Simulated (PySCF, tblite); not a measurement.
**C7H13OPSi: geometry, infrared bands and NMR shifts**

What infrared bands and NMR shifts should C7H13OPSi (`COc1cccp1[SiH](C)C`) show?

Programs: tblite 0.8.0 and PySCF 2.14.0, with density-fitted response routines of our own. Each step states its level of theory. These are calculated values for one molecule in the gas phase, unless marked as measured. Atoms are numbered from 0 throughout.

### 1 Starting geometry

23 atoms, charge 0, multiplicity 1; geometry from: force field or distance geometry start.

Bonds of the start (Å): C0–O1 1.41, O1–C2 1.38, C2–C3 1.37, C3–C4 1.34, C4–C5 1.37, C5–P6 1.90, P6–Si7 2.20, Si7–C8 1.86, Si7–C9 1.87, P6–C2 1.84, C0–H10 1.12, C0–H11 1.10, C0–H12 1.10, C3–H13 1.12, C4–H14 1.12, C5–H15 1.10, Si7–H16 1.45, C8–H17 1.11, C8–H18 1.12, C8–H19 1.12, C9–H20 1.12, C9–H21 1.12, C9–H22 1.09.

### 2 Optimising the geometry with GFN2-xTB

What the job is given:

```
{"job": {"kind": "relax", "xc": "GFN2-xTB", "basis": "xTB"}, "charge": 0, "multiplicity": 1}
C      3.458000    -1.537700     0.259600
O      2.117300    -1.122800     0.326800
C      1.652500     0.155300     0.099000
C      2.297500     1.308500    -0.265500
C      1.550700     2.408700    -0.414600
C      0.203300     2.293700    -0.224800
P     -0.155700     0.488600     0.246200
Si    -1.889600    -0.804300    -0.175000
C     -3.088500     0.213000    -1.172400
C     -2.678200    -1.293400     1.447100
H      3.673800    -2.116600     1.199700
H      4.185200    -0.709400     0.248300
H      3.656000    -2.243200    -0.567000
H      3.404600     1.299100    -0.400800
H      1.993300     3.396200    -0.707600
H     -0.522400     3.118000    -0.310100
H     -1.384300    -1.954100    -0.897000
H     -2.591500     1.106400    -1.593500
H     -3.548000    -0.427000    -1.964400
H     -3.928100     0.551200    -0.507800
H     -3.240700    -0.423500     1.870400
H     -1.833700    -1.521300     2.149400
H     -3.336300    -2.158300     1.364000
```

On the command line:

```sh
$ OMP_NUM_THREADS=1 python probes_run.py task.json out
```

The driver reads the jobs from task.json and runs them one after another.

Output:

```text
step      E/eV     max force
  0    -811.74998    4.520
  1    -812.22478    1.933
  2    -812.37489    1.057
  3    -812.48787    1.094
  4    -812.55838    1.215
  5    -812.65272    0.796
  6    -812.68279    0.401
  7    -812.71517    0.449
  8    -812.73656    0.485
  9    -812.76408    0.399
 10    -812.78443    0.377
 11    -812.79887    0.307
 12    -812.81113    0.338
 13    -812.82751    0.333
 14    -812.84722    0.368
 15    -812.86414    0.345
 16    -812.87640    0.325
 17    -812.88951    0.348
 18    -812.90309    0.316
 19    -812.91634    0.320
 20    -812.93042    0.290
 21    -812.94550    0.309
 22    -812.96266    0.272
 23    -812.98227    0.358
 24    -813.00076    0.328
 25    -813.01759    0.356
 26    -813.03694    0.406
 27    -813.05772    0.330
 28    -813.07346    0.321
 29    -813.08617    0.281
 30    -813.09706    0.210
 31    -813.10867    0.180
 32    -813.11307    0.175
 33    -813.11898    0.149
 34    -813.12469    0.162
 35    -813.13054    0.182
 36    -813.13594    0.187
 37    -813.14229    0.238
 38    -813.14992    0.281
 39    -813.15766    0.237
 40    -813.16491    0.186
 41    -813.17116    0.190
 42    -813.17590    0.235
 43    -813.18220    0.218
 44    -813.18740    0.147
 45    -813.19146    0.129
 46    -813.19488    0.161
 47    -813.19847    0.177
 48    -813.20230    0.135
 49    -813.20498    0.110
 50    -813.20761    0.155
 51    -813.21073    0.188
 52    -813.21464    0.166
 53    -813.21846    0.140
 54    -813.22163    0.106
 55    -813.22385    0.133
 56    -813.22559    0.127
 57    -813.22698    0.072
 58    -813.22795    0.057
 59    -813.22861    0.059
 60    -813.22913    0.066
 61    -813.22964    0.065
 62    -813.23019    0.058
 63    -813.23079    0.075
 64    -813.23141    0.074
 65    -813.23204    0.068
 66    -813.23266    0.049
 67    -813.23325    0.053
 68    -813.23380    0.063
 69    -813.23429    0.065
 70    -813.23477    0.062
 71    -813.23531    0.060
 72    -813.23591    0.065
 73    -813.23647    0.064
 74    -813.23689    0.047
 75    -813.23723    0.040
 76    -813.23757    0.045
 77    -813.23794    0.060
 78    -813.23828    0.053
 79    -813.23853    0.028
 80    -813.23872    0.025
 81    -813.23890    0.031
 82    -813.23908    0.038
 83    -813.23924    0.031
 84    -813.23939    0.025
 85    -813.23955    0.031
 86    -813.23975    0.035
 87    -813.23996    0.034
 88    -813.24016    0.026
 89    -813.24033    0.028
 90    -813.24053    0.028
 91    -813.24077    0.041
 92    -813.24105    0.050
 93    -813.24138    0.042
 94    -813.24175    0.050
 95    -813.24212    0.047
 96    -813.24247    0.040
 97    -813.24275    0.039
 98    -813.24301    0.033
 99    -813.24319    0.036
100    -813.24340    0.031
101    -813.24363    0.039
102    -813.24391    0.038
103    -813.24417    0.041
104    -813.24435    0.029
105    -813.24443    0.028
106    -813.24450    0.017
107    -813.24457    0.021
108    -813.24465    0.026
109    -813.24474    0.025
110    -813.24485    0.021
111    -813.24498    0.023
112    -813.24513    0.027
113    -813.24527    0.027
114    -813.24543    0.028
115    -813.24559    0.026
116    -813.24574    0.025
117    -813.24585    0.020
118    -813.24593    0.016
119    -813.24599    0.018
120    -813.24605    0.016
121    -813.24610    0.015
122    -813.24614    0.013
123    -813.24617    0.012
124    -813.24620    0.013
125    -813.24626    0.018
126    -813.24633    0.019
127    -813.24639    0.017
128    -813.24644    0.014
129    -813.24648    0.012
130    -813.24653    0.015
131    -813.24658    0.020
132    -813.24663    0.022
133    -813.24668    0.022
134    -813.24675    0.021
135    -813.24684    0.031
136    -813.24696    0.037
137    -813.24714    0.031
138    -813.24737    0.037
139    -813.24770    0.043
140    -813.24818    0.058
141    -813.24877    0.075
142    -813.24936    0.071
143    -813.24995    0.057
144    -813.25045    0.035
145    -813.25078    0.039
146    -813.25114    0.041
147    -813.25159    0.044
148    -813.25214    0.054
149    -813.25270    0.058
150    -813.25336    0.081
151    -813.25404    0.073
152    -813.25539    0.075
153    -813.25670    0.089
154    -813.25810    0.087
155    -813.25912    0.113
156    -813.26040    0.077
157    -813.26188    0.086
158    -813.26378    0.119
159    -813.26504    0.100
160    -813.26671    0.068
161    -813.26805    0.074
162    -813.26898    0.057
163    -813.26930    0.078
164    -813.27000    0.060
165    -813.27042    0.044
166    -813.27095    0.039
167    -813.27138    0.059
168    -813.27202    0.069
169    -813.27304    0.063
170    -813.27425    0.091
171    -813.27553    0.110
172    -813.27646    0.122
173    -813.27769    0.100
174    -813.27905    0.080
175    -813.28024    0.081
176    -813.28143    0.074
177    -813.28257    0.071
178    -813.28381    0.079
179    -813.28501    0.057
180    -813.28602    0.075
181    -813.28578    0.121
182    -813.28737    0.058
183    -813.28783    0.048
184    -813.28883    0.045
185    -813.28926    0.055
186    -813.28985    0.048
187    -813.29068    0.045
188    -813.29125    0.049
189    -813.29208    0.054
190    -813.29293    0.052
191    -813.29340    0.039
192    -813.29367    0.034
193    -813.29389    0.027
194    -813.29412    0.037
195    -813.29432    0.036
196    -813.29451    0.023
197    -813.29468    0.027
198    -813.29483    0.025
199    -813.29497    0.026
200    -813.29512    0.029
201    -813.29531    0.031
202    -813.29552    0.033
203    -813.29572    0.026
204    -813.29591    0.023
205    -813.29608    0.022
206    -813.29623    0.025
207    -813.29633    0.024
208    -813.29642    0.022
209    -813.29649    0.023
210    -813.29657    0.020
211    -813.29666    0.023
212    -813.29675    0.023
213    -813.29684    0.026
214    -813.29694    0.029
215    -813.29706    0.031
216    -813.29722    0.027
217    -813.29738    0.026
218    -813.29754    0.024
219    -813.29770    0.023
220    -813.29782    0.015
221    -813.29791    0.017
222    -813.29798    0.019
223    -813.29805    0.017
224    -813.29810    0.013
225    -813.29814    0.013
226    -813.29818    0.011
227    -813.29821    0.008
```

Along the way: (not every step is listed)

| step | energy from step 0 (eV) | largest force (eV/Å) |
| --- | --- | --- |
| 0 | 0.0000 | 4.5201 |
| 1 | -0.4748 | 1.9327 |
| 2 | -0.6249 | 1.0573 |
| 3 | -0.7379 | 1.0940 |
| 4 | -0.8084 | 1.2149 |
| 5 | -0.9027 | 0.7963 |
| 6 | -0.9328 | 0.4014 |
| 7 | -0.9652 | 0.4488 |
| 8 | -0.9866 | 0.4850 |
| 29 | -1.3362 | 0.2812 |
| 50 | -1.4576 | 0.1547 |
| 71 | -1.4853 | 0.0599 |
| 92 | -1.4911 | 0.0502 |
| 113 | -1.4953 | 0.0268 |
| 134 | -1.4968 | 0.0208 |
| 155 | -1.5091 | 0.1132 |
| 176 | -1.5314 | 0.0737 |
| 197 | -1.5447 | 0.0270 |
| 218 | -1.5476 | 0.0235 |
| 222 | -1.5480 | 0.0188 |
| 223 | -1.5481 | 0.0166 |
| 224 | -1.5481 | 0.0130 |
| 225 | -1.5482 | 0.0129 |
| 226 | -1.5482 | 0.0106 |
| 227 | -1.5482 | 0.0081 |

Distances of close pairs at the start and the end, largest changes first:

| bond | before (Å) | after (Å) | change (Å) |
| --- | --- | --- | --- |
| C5–P6 | 1.900 | 1.789 | -0.111 |
| C3–C4 | 1.338 | 1.429 | +0.091 |
| P6–Si7 | 2.203 | 2.265 | +0.061 |
| Si7–C8 | 1.862 | 1.905 | +0.043 |
| C2–P6 | 1.845 | 1.802 | -0.042 |
| C4–H14 | 1.121 | 1.079 | -0.042 |
| C3–H13 | 1.115 | 1.077 | -0.038 |
| C8–H19 | 1.123 | 1.086 | -0.037 |

The end geometry stands in the next job.

### 3 Infrared spectrum with GFN2-xTB

What the job is given:

```
{"job": {"kind": "ir", "xc": "GFN2-xTB", "basis": "xTB"}, "charge": 0, "multiplicity": 1}
C      2.860596    -1.419883     1.013913
O      1.608423    -0.807247     1.208810
C      1.338334     0.280313     0.437597
C      2.080920     0.856349    -0.539988
C      1.430514     1.985024    -1.126957
C      0.213443     2.263193    -0.610540
P     -0.186403     1.185221     0.760263
Si    -1.546437    -0.259442    -0.331493
C     -3.197591     0.662274    -0.558417
C     -1.731309    -1.763108     0.820320
H      2.914152    -2.237638     1.730889
H      3.677816    -0.715050     1.197909
H      2.951825    -1.816462    -0.003004
H      3.044588     0.512271    -0.876230
H      1.886254     2.543121    -1.929968
H     -0.417310     3.083055    -0.906929
H     -1.021701    -0.675650    -1.647396
H     -3.091172     1.498416    -1.242316
H     -3.960979     0.002347    -0.956583
H     -3.557694     1.054391     0.388549
H     -2.265717    -1.493737     1.726990
H     -0.758042    -2.142744     1.116108
H     -2.277262    -2.568029     0.338550
```

Output:

```text
mode    cm-1     km/mol
  1      35.2      0.20
  2      52.3      1.49
  3      69.2      0.88
  4     103.1      0.38
  5     110.3      0.97
  6     115.1      1.40
  7     139.7      1.96
  8     150.8      3.32
  9     190.9      4.35
 10     199.8      2.11
 11     223.7      1.28
 12     255.5      4.89
 13     371.4      0.99
 14     401.9     19.02
 15     482.8     20.01
 16     511.6     15.01
 17     518.0      6.23
 18     577.0    152.88
 19     614.6     59.76
 20     686.0     33.01
 21     689.6      0.95
 22     730.5     13.50
 23     738.6     31.47
 24     755.8     14.51
 25     785.9      8.80
 26     797.2      1.75
 27     816.5     51.08
 28     829.4    127.26
 29     834.0    106.25
 30     848.9    236.53
 31     855.6      5.94
 32    1019.0     10.39
 33    1072.9      1.91
 34    1086.6     39.66
 35    1122.6      2.41
 36    1155.7     18.81
 37    1173.0    154.87
 38    1222.6      0.36
 39    1331.2      6.71
 40    1362.0     19.85
 41    1363.7      9.03
 42    1398.5      2.47
 43    1465.6      4.64
 44    1471.8      1.17
 45    1473.1      0.51
 46    1477.6      0.14
 47    1481.3      1.13
 48    1483.6      1.38
 49    1495.1    114.26
 50    1577.3     81.86
 51    2132.7    251.23
 52    2926.2     37.47
 53    2944.7     34.63
 54    3024.0     17.71
 55    3034.7      5.55
 56    3038.2     25.24
 57    3043.8      8.95
 58    3046.7     25.06
 59    3049.3      5.54
 60    3053.3     40.79
 61    3080.3     36.00
 62    3102.7     62.59
 63    3108.1     33.04
```

The strongest bands and the atoms that carry them (share of the mass-weighted mode):

| cm⁻¹ | km/mol | atoms |
| --- | --- | --- |
| 577 | 152.9 | H16 89 % |
| 829 | 127.3 | H17 30 %, H19 18 %, Si7 15 %, C8 13 % |
| 834 | 106.2 | H20 30 %, H21 23 %, C9 13 % |
| 849 | 236.5 | H22 20 %, H18 19 %, H21 11 % |
| 1173 | 154.9 | C2 39 %, O1 25 %, C3 11 % |
| 1495 | 114.3 | C4 32 %, C5 25 %, C2 19 %, C3 11 % |
| 1577 | 81.9 | C2 34 %, C3 28 %, C4 19 %, C5 12 % |
| 2133 | 251.2 | H16 97 % |

### 4 NMR shieldings: PBE0/pcSseg-1

The job, as its differences from that of step 3:

```diff
@@ -1,2 +1,2 @@
-{"job": {"kind": "ir", "xc": "GFN2-xTB", "basis": "xTB"}, "charge": 0, "multiplicity": 1}
+{"job": {"kind": "nmr", "xc": "PBE0", "basis": "pcSseg-1"}, "charge": 0, "multiplicity": 1}
 C      2.860596    -1.419883     1.013913
```

With the program's defaults for keys left out, this is: GIAO PBE0/pcSseg-1 NMR shielding, non-relativistic, gas phase.

Output:

```text
coarse grid: 20000 points
cycle   1  E = -979.7275067195  dE =  1.309e+00  |g| = 6.606e-01  |ddm| = 4.469e+00
cycle   2  E = -979.6835206896  dE =  4.399e-02  |g| = 8.045e-01  |ddm| = 1.230e+00
cycle   3  E = -979.8258959347  dE = -1.424e-01  |g| = 9.415e-02  |ddm| = 7.171e-01
cycle   4  E = -979.8274838484  dE = -1.588e-03  |g| = 3.878e-02  |ddm| = 1.134e-01
cycle   5  E = -979.8278217287  dE = -3.379e-04  |g| = 1.025e-02  |ddm| = 4.346e-02
cycle   6  E = -979.8278423808  dE = -2.065e-05  |g| = 5.472e-03  |ddm| = 1.614e-02
cycle   7  E = -979.8278496521  dE = -7.271e-06  |g| = 1.141e-03  |ddm| = 6.184e-03
final grid: 183352 points
cycle   8  E = -979.8985373758  dE = -4.296e-05  |g| = 1.450e-02  |ddm| = 4.412e-02
cycle   9  E = -979.8984788052  dE =  5.857e-05  |g| = 2.223e-02  |ddm| = 2.881e-02
cycle  10  E = -979.8985801998  dE = -1.014e-04  |g| = 3.147e-03  |ddm| = 2.043e-02
cycle  11  E = -979.8985826427  dE = -2.443e-06  |g| = 4.146e-04  |ddm| = 3.449e-03
cycle  12  E = -979.8985826746  dE = -3.185e-08  |g| = 2.085e-04  |ddm| = 5.776e-04
cycle  13  E = -979.8985826846  dE = -1.002e-08  |g| = 5.209e-05  |ddm| = 2.240e-04
cycle  14  E = -979.8985826852  dE = -6.055e-10  |g| = 2.083e-05  |ddm| = 6.928e-05
converged SCF energy = -979.8985826852

GIAO shielding tensors (ppm)
atom      isotropic    diamagn.    paramagn.     s11        s22        s33       span
  0 C      128.301     244.181    -115.880     97.144    106.453    181.307     84.163
  1 O      223.307     401.540    -178.233    111.325    239.697    318.898    207.573
  2 C       -0.208     261.393    -261.601    -75.921     -1.829     77.125    153.046
  3 C       76.076     259.487    -183.411      4.747     65.143    158.338    153.590
  4 C       43.971     254.570    -210.599    -54.442     38.284    148.071    202.513
  5 C       64.779     265.786    -201.007    -35.954     74.168    156.124    192.078
  6 P      398.086     971.474    -573.389    360.674    373.661    459.922     99.248
  7 Si     348.794     881.445    -532.652    319.877    329.202    397.303     77.426
  8 C      185.859     254.111     -68.252    179.732    184.256    193.591     13.859
  9 C      189.517     255.702     -66.185    185.050    189.832    193.669      8.619
 10 H       27.500      28.278      -0.778     23.036     25.782     33.682     10.646
 11 H       28.045      28.116      -0.072     24.741     25.202     34.191      9.450
 12 H       27.970      30.443      -2.473     24.968     25.203     33.739      8.771
 13 H       25.590      33.575      -7.985     22.519     24.615     29.634      7.115
 14 H       24.568      31.100      -6.532     21.943     23.745     28.017      6.074
 15 H       25.615      33.498      -7.883     23.364     25.671     27.810      4.446
 16 H       27.873      31.415      -3.542     24.435     27.289     31.894      7.458
 17 H       31.325      31.455      -0.131     25.832     30.079     38.062     12.230
 18 H       31.373      28.981       2.392     26.375     28.409     39.336     12.961
 19 H       31.275      31.022       0.254     27.395     29.270     37.162      9.767
 20 H       31.476      31.527      -0.051     27.523     28.957     37.947     10.424
 21 H       30.754      34.189      -3.435     23.984     30.509     37.768     13.784
 22 H       31.587      30.347       1.240     26.906     28.021     39.833     12.928
```

It took 57 s on 1 thread of AMD EPYC 7B13, shared host; peak memory 1.2 GiB.

The references, computed at this level on geometries of the same kind, shield at (ppm): 1H TMS 31.72, 13C TMS 186.9, 29Si TMS 349.2, 17O H2O 336.1, 31P H3PO4 318.4. Their shielding less the atom's gives the shift. The references are single molecules in the gas phase, so shifts against H2O, NH3 or PH3 are not on the usual liquid scales. Atoms listed in one row are averaged.

| atoms | environment | σ (ppm) | δ (ppm) | δ scaled to CDCl3 |
| --- | --- | --- | --- | --- |
| C2 | aromatic carbon bearing oxygen | -0.2 | 187.1 | 180.7 |
| C4 | aromatic CH | 44.0 | 143.0 | 137.6 |
| C5 | aromatic CH | 64.8 | 122.1 | 117.3 |
| C3 | aromatic CH | 76.1 | 110.8 | 106.3 |
| C0 | methyl carbon bonded to O | 128.3 | 58.6 | 55.3 |
| C8, C9 | methyl carbon bonded to Si | 187.7 | -0.8 | -2.7 |
| H14 | hydrogen on an aromatic CH | 24.57 | 7.15 | 6.84 |
| H13 | hydrogen on an aromatic CH | 25.59 | 6.13 | 5.88 |
| H15 | hydrogen on an aromatic CH | 25.62 | 6.10 | 5.86 |
| H10, H11, H12 | hydrogen on a methyl carbon bonded to O | 27.84 | 3.88 | 3.76 |
| H16 | hydrogen on a silicon bonded to 2 C, P | 27.87 | 3.84 | – |
| H17, H18, H19, H20, H21, H22 | hydrogen on a methyl carbon bonded to Si | 31.30 | 0.42 | 0.50 |
| O1 | ether oxygen | 223.3 | 112.8 | – |
| P6 | phosphorus bonded to 2 C, Si, in a 5-membered ring | 398.1 | -79.7 | – |
| Si7 | silicon bonded to 2 C, P, H | 348.8 | 0.4 | – |

The scaled column applies a straight-line fit of computed shieldings to shifts measured in CDCl3 (root-mean-square error 0.16 ppm for H, 1.9 ppm for C).

The run also stored atomic charges by several schemes (e):

| atoms | Mulliken | IAO | Hirshfeld | ESP fit |
| --- | --- | --- | --- | --- |
| C0 | -0.04 | -0.21 | -0.03 | -0.09 |
| O1 | -0.48 | -0.32 | -0.10 | -0.26 |
| C2 | -0.06 | -0.01 | 0.02 | 0.23 |
| C3 | -0.15 | -0.26 | -0.10 | -0.10 |
| C4 | -0.02 | -0.15 | -0.06 | -0.39 |
| C5 | -0.40 | -0.41 | -0.13 | -0.09 |
| P6 | 0.20 | 0.28 | 0.07 | -0.22 |
| Si7 | 0.72 | 0.78 | 0.33 | 0.68 |
| C8, C9 | -0.62 | -0.72 | -0.22 | -0.58 |

Mayer bond orders: C0–O1 0.91, O1–C2 0.99, C2–C3 1.57, C3–C4 1.19, C4–C5 1.67, C5–P6 1.01, P6–Si7 0.82, Si7–C8 0.95, Si7–C9 0.96, P6–C2 0.98.

Ring of atoms C2, C3, C4, C5, P6: NICS(0) -6.9, NICS(1) -6.8, NICS(1)zz -14.6 ppm.

### 5 What came out

| quantity | value |
| --- | --- |
| strongest single infrared mode (GFN2-xTB) | 2133 cm⁻¹, 251 km/mol |
| zero-point energy (GFN2-xTB) | 111.9 kcal/mol |
| 13C shifts against TMS (PBE0/pcSseg-1) | 187.1, 143.0, 122.1, 110.8, 58.6, -0.8 ppm |
| 1H shifts against TMS (PBE0/pcSseg-1) | 7.15, 6.13, 6.10, 3.88, 3.84, 0.42 ppm |
| 17O shifts against H2O (PBE0/pcSseg-1) | 112.8 ppm |
| 31P shifts against H3PO4 (PBE0/pcSseg-1) | -79.7 ppm |
| 29Si shifts against TMS (PBE0/pcSseg-1) | 0.4 ppm |

The optimisation took 227 steps and gained 1.548 eV; among the bonded pairs, C5–P6 changed most, from 1.900 to 1.789 Å. All 63 modes are real, so the xTB geometry is a minimum. The strongest single mode, at 2133 cm⁻¹, moves mainly H16. GFN2-xTB is a fitted tight-binding method: band positions and strengths are rough. Its intensities can rank the bands wrongly.
